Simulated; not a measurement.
# WSiH3+ (singlet): from Hartree-Fock to the top rungs at distance W1–Si2 = 2.320 Å, def2-SVP

One table from this session's results is given with a row withheld; the runs are named, their logs left out.

The runs use an electronic-structure code, Gaussian basis; def2-SVP, core rule «outside noble gas», up to 9 orbitals frozen.

The runs, in order: UHF; CCSD(T) on RHF; CCSD(T) on UHF; CISD; CCSDT(Q) on RHF; CASSCF and NEVPT2, 2 electrons in 2 orbitals; CASSCF and NEVPT2, 8 electrons in 8 orbitals.

19 further runs of the same task are left out: 1 for a known fault of the program, 14 that didn't finish, 4 set aside as unsound or not needed.

## The system

The geometry derives from a PBE0/def2-TZVP stationary point (not a proven minimum). One bond is set to the value named and the two fragments are kept rigid. No spin-orbit coupling is included. Elements past krypton take def2 core potentials.

5 atoms, charge 1, spin multiplicity 1.

Atoms are counted from 1 here; the program's logs count them from 0.

Bond lengths: W1–Si2 2.320 Å, W1–H3 1.670 Å, Si2–H4 1.481 Å, Si2–H5 1.489 Å. Angles: Si2–W1–H3 85.6°, W1–Si2–H4 128.0°, W1–Si2–H5 116.5°, H4–Si2–H5 115.1°.

Geometry (Å):

```xyz
5

W     0.00658   -0.00593    0.33287
Si    0.00867    0.00127   -1.98714
H    -1.23776    1.10133    0.20779
H     0.52729    1.04960   -2.89492
H    -0.73070   -1.10406   -2.65618
```

Set-up of the first run:

Input file in.yaml:

```yaml
crystal:
  periodic: [false, false, false]
  atoms:
    - {symbol: W, position_ang: [0.006577, -0.005934, 0.332874]}
    - {symbol: Si, position_ang: [0.008668, 0.001272, -1.987140]}
    - {symbol: H, position_ang: [-1.237762, 1.101325, 0.207787]}
    - {symbol: H, position_ang: [0.527289, 1.049601, -2.894922]}
    - {symbol: H, position_ang: [-0.730702, -1.104064, -2.656178]}
basis:
  gaussian: {orbitals: def2-SVP}
total_charge: 1
magnetization: {spin_polarized: true, initial_magnetization: 0}
hamiltonian: {xc: hf}
output: {orbitals: {seedname: orbitals}}
```

The run is started by

```bash
dft run in.yaml --threads 1 --pin off --events-out ev --progress --plain --max-ram 2393MiB
```

Among the steps run: UHF; CCSD(T) on RHF; CCSD(T) on UHF; CISD; CCSDT(Q) on RHF; CASSCF and NEVPT2, 2 electrons in 2 orbitals; CASSCF and NEVPT2, 8 electrons in 8 orbitals.

One of the session's tables, all rows but one given; the rest of the session is left out.

```
  method  from RCCSD(T) (meV)
     RHF              +7388.3
     UHF              +6265.1
    RMP2              +1365.2
    UMP2               +666.0
    CISD                    ?
   RCCSD               +362.7
   UCCSD               -543.3
RCCSD(T)                    0
UCCSD(T)               -947.9
```

Estimate the missing values for CISD.

**Answer.** from RCCSD(T) (meV): +1141.1. In the column «from RCCSD(T) (meV)» it lies between UMP2 (+666.0) and RMP2 (+1365.2).

Not comparable, so not listed: CCSDT(Q) on RHF (they don't share determinant, frozen orbitals or solution with the rows shown, or repeat one).

Left out of the table: CASSCF pair, NEVPT2 pair, CASSCF frontier, NEVPT2 frontier (the active space lost an orbital or holds another state than full CI finds).

Caveats from the session: The determinant is far from a pure spin state, so its energy mixes those of several spin states (harmless only where they are near-degenerate, as at dissociation). The report flags that the cluster equations may have other roots. The program flags RCCSD(T), UCCSD(T) as in doubt, so the zero of the table is itself unsure. Warnings: restricted reference is unstable; spin contamination; large T1 diagnostic. Restricted and unrestricted rows rest on different reference determinants; where their highest levels disagree by more than a few hundredths of an eV, they describe different states and don't form one ladder. Warnings in the runs' records: large orbital response, passed over end.

Timing: 7 timed runs behind this (inputs of 5 atoms) took 3.7 s to 2.9 min of wall time each (median 19 s), on one thread of AMD EPYC 9R45. Of these: CCSD(T)/def2-SVP (2 runs), 23 to 50 s each; CCSDT(Q)/def2-SVP, 2.9 min. This isn't a like-for-like benchmark. The hosts were shared, and the program was a development build.
